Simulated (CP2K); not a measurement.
# SCS-MP2/ccGRB-D (density fitting, core potential, ngrids 4, ri svd yes, wfc cutoff 200 Ry) run of C2H3AlO (SMILES C=[C]1[O][AlH]1)

What is the vertical ionisation energy of C2H3AlO at SCS-MP2/ccGRB-D (density fitting, core potential, ngrids 4, ri svd yes, wfc cutoff 200 Ry)? 

The results are computed with CP2K 2026.2.

1 further run of the same task is left out (set aside as unsound or not needed).

## (1) Starting point

C2H3AlO: 7 atoms, total charge 0, spin state singlet. As SMILES, `C=[C]1[O][AlH]1`. The shape comes from GFN2-xTB, which is rough for such elements, and wasn't checked as a minimum.

Bond lengths: C1–C2 1.316 Å, C2–Al4 1.882 Å, O3–Al4 1.670 Å, C1–H5 1.079 Å, C1–H6 1.077 Å, Al4–H7 1.518 Å. Angles: C1–C2–Al4 175.6°, C2–Al4–O3 51.6°, C2–C1–H5 122.3°, C2–C1–H6 120.4°, C2–Al4–H7 157.4°, O3–Al4–H7 151.0°, H5–C1–H6 117.3°. A long bond or contact: C2–O3 1.558 Å.

## (2) The energy at SCS-MP2/ccGRB-D (density fitting, core potential, ngrids 4, ri svd yes, wfc cutoff 200 Ry)

File molecule.xyz:

```xyz
7

C     -0.591180     0.930070     0.941210
C     -0.162860     0.129280    -0.010790
O      1.083760    -0.760000     0.274480
Al     0.554390    -1.060030    -1.280850
H     -0.109410     0.988320     1.905090
H     -1.449880     1.559450     0.779080
H      0.675170    -1.787100    -2.608200
```

File qs.inp:

```
&GLOBAL
   PROJECT_NAME qs
   RUN_TYPE ENERGY
   PRINT_LEVEL MEDIUM
&END GLOBAL

&FORCE_EVAL
   METHOD QUICKSTEP
   &DFT
      BASIS_SET_FILE_NAME BASIS_ccGRB_UZH
      POTENTIAL_FILE_NAME GTH_POTENTIALS
      AUTO_BASIS RI_AUX LARGE
      CHARGE 0
      MULTIPLICITY 1
      &QS
         METHOD GPW
         EPS_DEFAULT 1.0E-10
      &END QS
      &MGRID
         CUTOFF 350
         REL_CUTOFF 60
         NGRIDS 4
      &END MGRID
      &POISSON
         PERIODIC NONE
         POISSON_SOLVER MULTIPOLE
      &END POISSON
      &SCF
         SCF_GUESS ATOMIC
         EPS_SCF 1.0E-06
         MAX_SCF 80
         ADDED_MOS 10
         &DIAGONALIZATION
            ALGORITHM STANDARD
         &END DIAGONALIZATION
         &MIXING
            METHOD DIRECT_P_MIXING
            ALPHA 0.4
         &END MIXING
      &END SCF
      &XC
         &XC_FUNCTIONAL NONE
         &END XC_FUNCTIONAL
         &HF
            FRACTION 1
            &SCREENING
               EPS_SCHWARZ 1.0E-09
               SCREEN_ON_INITIAL_P F
            &END SCREENING
            &INTERACTION_POTENTIAL
               POTENTIAL_TYPE COULOMB
            &END INTERACTION_POTENTIAL
            &MEMORY
               MAX_MEMORY 1050
            &END MEMORY
         &END HF
         &WF_CORRELATION
            &RI_MP2
            &END RI_MP2
            SCALE_S 1.2
            SCALE_T 0.333333
            MEMORY 900
            &INTEGRALS
               ERI_METHOD GPW
               &WFC_GPW
                  CUTOFF 200
                  REL_CUTOFF 35
               &END WFC_GPW
            &END INTEGRALS
            &RI
               DO_SVD T
               EPS_SVD 1.0E-8
            &END RI
         &END WF_CORRELATION
      &END XC
      &PRINT
         &MOMENTS
            PERIODIC F
            REFERENCE COM
            MAX_MOMENT 1
         &END MOMENTS
         &MO ON
            ENERGIES T
            OCCUPATION_NUMBERS T
            NDIGITS 6
            &EACH
               QS_SCF 0
            &END EACH
            ADD_LAST NUMERIC
         &END MO
         &HIRSHFELD OFF
         &END HIRSHFELD
      &END PRINT
   &END DFT
   &SUBSYS
      &CELL
         ABC [angstrom] 9.5 10.3 11.5
         PERIODIC NONE
      &END CELL
      &TOPOLOGY
         COORD_FILE_NAME molecule.xyz
         COORD_FILE_FORMAT XYZ
         &CENTER_COORDINATES
         &END CENTER_COORDINATES
      &END TOPOLOGY
      &KIND C
         BASIS_SET ccGRB-D-q4
         POTENTIAL GTH-PADE-q4
      &END KIND
      &KIND O
         BASIS_SET ccGRB-D-q6
         POTENTIAL GTH-PADE-q6
      &END KIND
      &KIND Al
         BASIS_SET ccGRB-D-q3
         POTENTIAL GTH-PADE-q3
      &END KIND
      &KIND H
         BASIS_SET ccGRB-D-q1
         POTENTIAL GTH-PADE-q1
      &END KIND
   &END SUBSYS
&END FORCE_EVAL
```

Command:

```console
$ OMP_NUM_THREADS=1 cp2k.psmp -i qs.inp -o qs.out
```

The program printed, cut to the lines that bear on the results:

```text
CP2K| version string:                                       CP2K version 2026.2
[...]
 GLOBAL| Method name                                                        CP2K
[...]
 GLOBAL| Run type                                                         ENERGY
[...]
 DFT| Spin restricted Kohn-Sham (RKS) calculation                            RKS
 DFT| Multiplicity                                                             1
[...]
 DFT| Charge                                                                   0
[...]
 QS| Method:                                                                 GPW
[...]
 QS| Density cutoff [a.u.]:                                                175.0
[...]
 QS| Relative density cutoff [a.u.]:                                        30.0
[...]
                             - Atoms:                                          7
[...]
                             - Spherical basis functions:                     67
[...]
 Number of electrons:                                                         20
[...]
     1 P_Mix/Diag. 0.40E+00    1.5     1.16958290       -30.4311559443 -3.04E+01
[...]
    20 DIIS/Diag.  0.47E-06    0.3     0.00000059       -30.4628946148 -4.99E-12
  *** SCF run converged in    20 steps ***
[...]
  Overlap energy of the core charge distribution:               0.00000460199084
  Self energy of the core charge distribution:                -76.76325733497399
  Core Hamiltonian energy:                                     22.31215068718414
  Hartree energy:                                              32.02722044495704
  Exchange-correlation energy:                                  0.00000000000000
  Hartree-Fock Exchange energy:                                -8.03901301396823
  Total energy:                                               -30.46289461481020
[...]
                     Mulliken Population Analysis
 #  Atom  Element  Kind  Atomic population                           Net charge
       1     C        1          4.247156                             -0.247156
       2     C        1          3.714910                              0.285090
       3     O        2          6.588048                             -0.588048
       4     Al       3          2.472473                              0.527527
       5     H        4          0.965108                              0.034892
       6     H        4          0.957342                              0.042658
       7     H        4          1.054962                             -0.054962
 # Total charge                             20.000000                 -0.000000
[...]
  Dipole moment [Debye]
    X= -0.5863170E+00 Y= -0.1110783E+01 Z= -0.3326980E+01  Total=      3.5561783
[...]
 ENERGY| Total FORCE_EVAL ( QS ) energy [hartree]            -30.952730063443241
[...]
```

Run time: 79 s. Hardware: 1 thread of Arm Neoverse V1, shared host; peak memory 0.78 GiB.

## (3) The doublet cation, same level

molecule.xyz is that of step 2.

File molecule.inp:

```
&global
  project_name molecule
  run_type ENERGY
  print_level MEDIUM
&end global

&force_eval
  method QUICKSTEP
  &dft
    basis_set_file_name BASIS_ccGRB_UZH
    potential_file_name GTH_POTENTIALS
    auto_basis RI_AUX LARGE
    charge 1
    multiplicity 2
    uks T
    &qs
      method GPW
      eps_default 1.0E-10
    &end qs
    &mgrid
      cutoff 350
      rel_cutoff 60
      ngrids 4
    &end mgrid
    &poisson
      periodic NONE
      poisson_solver MULTIPOLE
    &end poisson
    &scf
      scf_guess ATOMIC
      eps_scf 1.0E-06
      max_scf 40
      &ot ON
        minimizer CG
        preconditioner FULL_ALL
      &end ot
      &outer_scf
        eps_scf 1.0E-06
        max_scf 10
      &end outer_scf
    &end scf
    &xc
      &xc_functional NONE
      &end xc_functional
      &hf
        fraction 1
        &screening
          eps_schwarz 1.0E-09
          screen_on_initial_p F
        &end screening
        &interaction_potential
          potential_type COULOMB
        &end interaction_potential
        &memory
          max_memory 1050
        &end memory
      &end hf
      &wf_correlation
        &ri_mp2
        &end ri_mp2
        scale_s 1.2
        scale_t 0.333333
        memory 900
        &integrals
          eri_method GPW
          &wfc_gpw
            cutoff 200
            rel_cutoff 35
          &end wfc_gpw
        &end integrals
        &ri
          do_svd T
          eps_svd 1.0E-8
        &end ri
      &end wf_correlation
    &end xc
    &print
      &moments
        periodic F
        reference COM
        max_moment 1
      &end moments
      &mo_cubes
        nlumo 5
        nhomo -1
        write_cube F
      &end mo_cubes
      &hirshfeld OFF
      &end hirshfeld
    &end print
  &end dft
  &subsys
    &cell
      abc [angstrom] 9.5 10.3 11.5
      periodic NONE
    &end cell
    &topology
      coord_file_name molecule.xyz
      coord_file_format XYZ
      &center_coordinates
      &end center_coordinates
    &end topology
    &kind C
      basis_set ccGRB-D-q4
      potential GTH-PADE-q4
    &end kind
    &kind O
      basis_set ccGRB-D-q6
      potential GTH-PADE-q6
    &end kind
    &kind Al
      basis_set ccGRB-D-q3
      potential GTH-PADE-q3
    &end kind
    &kind H
      basis_set ccGRB-D-q1
      potential GTH-PADE-q1
    &end kind
  &end subsys
&end force_eval
```

Command:

```console
$ OMP_NUM_THREADS=1 cp2k.psmp -i molecule.inp > molecule.out 2>&1
```

The program printed, cut to the lines that bear on the results:

```text
CP2K| version string:                                       CP2K version 2026.2
[...]
 GLOBAL| Method name                                                        CP2K
[...]
 GLOBAL| Run type                                                         ENERGY
[...]
 DFT| Spin unrestricted (spin-polarized) Kohn-Sham calculation               UKS
 DFT| Multiplicity                                                             2
[...]
 DFT| Charge                                                                   1
[...]
 QS| Method:                                                                 GPW
[...]
 QS| Density cutoff [a.u.]:                                                175.0
[...]
 QS| Relative density cutoff [a.u.]:                                        30.0
[...]
                             - Atoms:                                          7
[...]
                             - Spherical basis functions:                     67
[...]
 Number of electrons:                                                         10
[...]
     1 OT CG       0.15E+00    1.6     0.09213803       -27.8592133647 -2.79E+01
[...]
    33 OT CG       0.81E+00    0.6     0.00000077       -30.1774774133 -9.65E-10
  *** SCF run converged in    33 steps ***
[...]
  Overlap energy of the core charge distribution:               0.00000460199084
  Self energy of the core charge distribution:                -76.76325733497399
  Core Hamiltonian energy:                                     22.05394069259797
  Hartree energy:                                              32.32382746673743
  Exchange-correlation energy:                                  0.00000000000000
  Hartree-Fock Exchange energy:                                -7.79199283969608
  Total energy:                                               -30.17747741334382
[...]
  Dipole moment [Debye]
    X= -0.1492040E+01 Y=  0.6640598E+00 Z= -0.1172079E+01  Total=      2.0102054
[...]
 HOMO - LUMO gap [eV] :   11.333844
[...]
 ENERGY| Total FORCE_EVAL ( QS ) energy [hartree]            -30.615252463724776
[...]
```

Wall time 2.4 min (1 thread of Arm Neoverse V1, shared host); peak memory 0.82 GiB.

## (4) Summary of results

At SCS-MP2/ccGRB-D (density fitting, core potential, ngrids 4, ri svd yes, wfc cutoff 200 Ry):

| quantity | value |
| --- | --- |
| singlet C2H3AlO: total energy | -30.95273 Eh |
| singlet C2H3AlO: dipole moment (of the density that the program reports) | 3.56 D |
| singlet C2H3AlO: HOMO energy (Hartree–Fock orbitals) | -9.33 eV |
| singlet C2H3AlO: LUMO energy (Hartree–Fock orbitals) | 1.14 eV |
| singlet C2H3AlO: HOMO–LUMO gap (Hartree–Fock orbitals) | 10.47 eV |
| singlet C2H3AlO: correlation energy | -489.8 mEh |
| doublet cation: total energy | -30.61525 Eh |
| doublet cation: HOMO energy (Hartree–Fock orbitals) (highest over α and β) | -17.59 eV |
| doublet cation: LUMO energy (Hartree–Fock orbitals) (lowest over α and β) | -6.26 eV |
| doublet cation: correlation energy | -437.8 mEh |
| doublet cation: ⟨S²⟩ of the reference determinant | 0.889 |
| vertical ionisation energy (to the doublet cation) | 9.183 eV |

The vertical ionisation energy comes to 9.18 eV (886 kJ/mol). ⟨S²⟩ (doublet cation) is 0.89 where a pure doublet has 0.75: the reference is spin-contaminated.
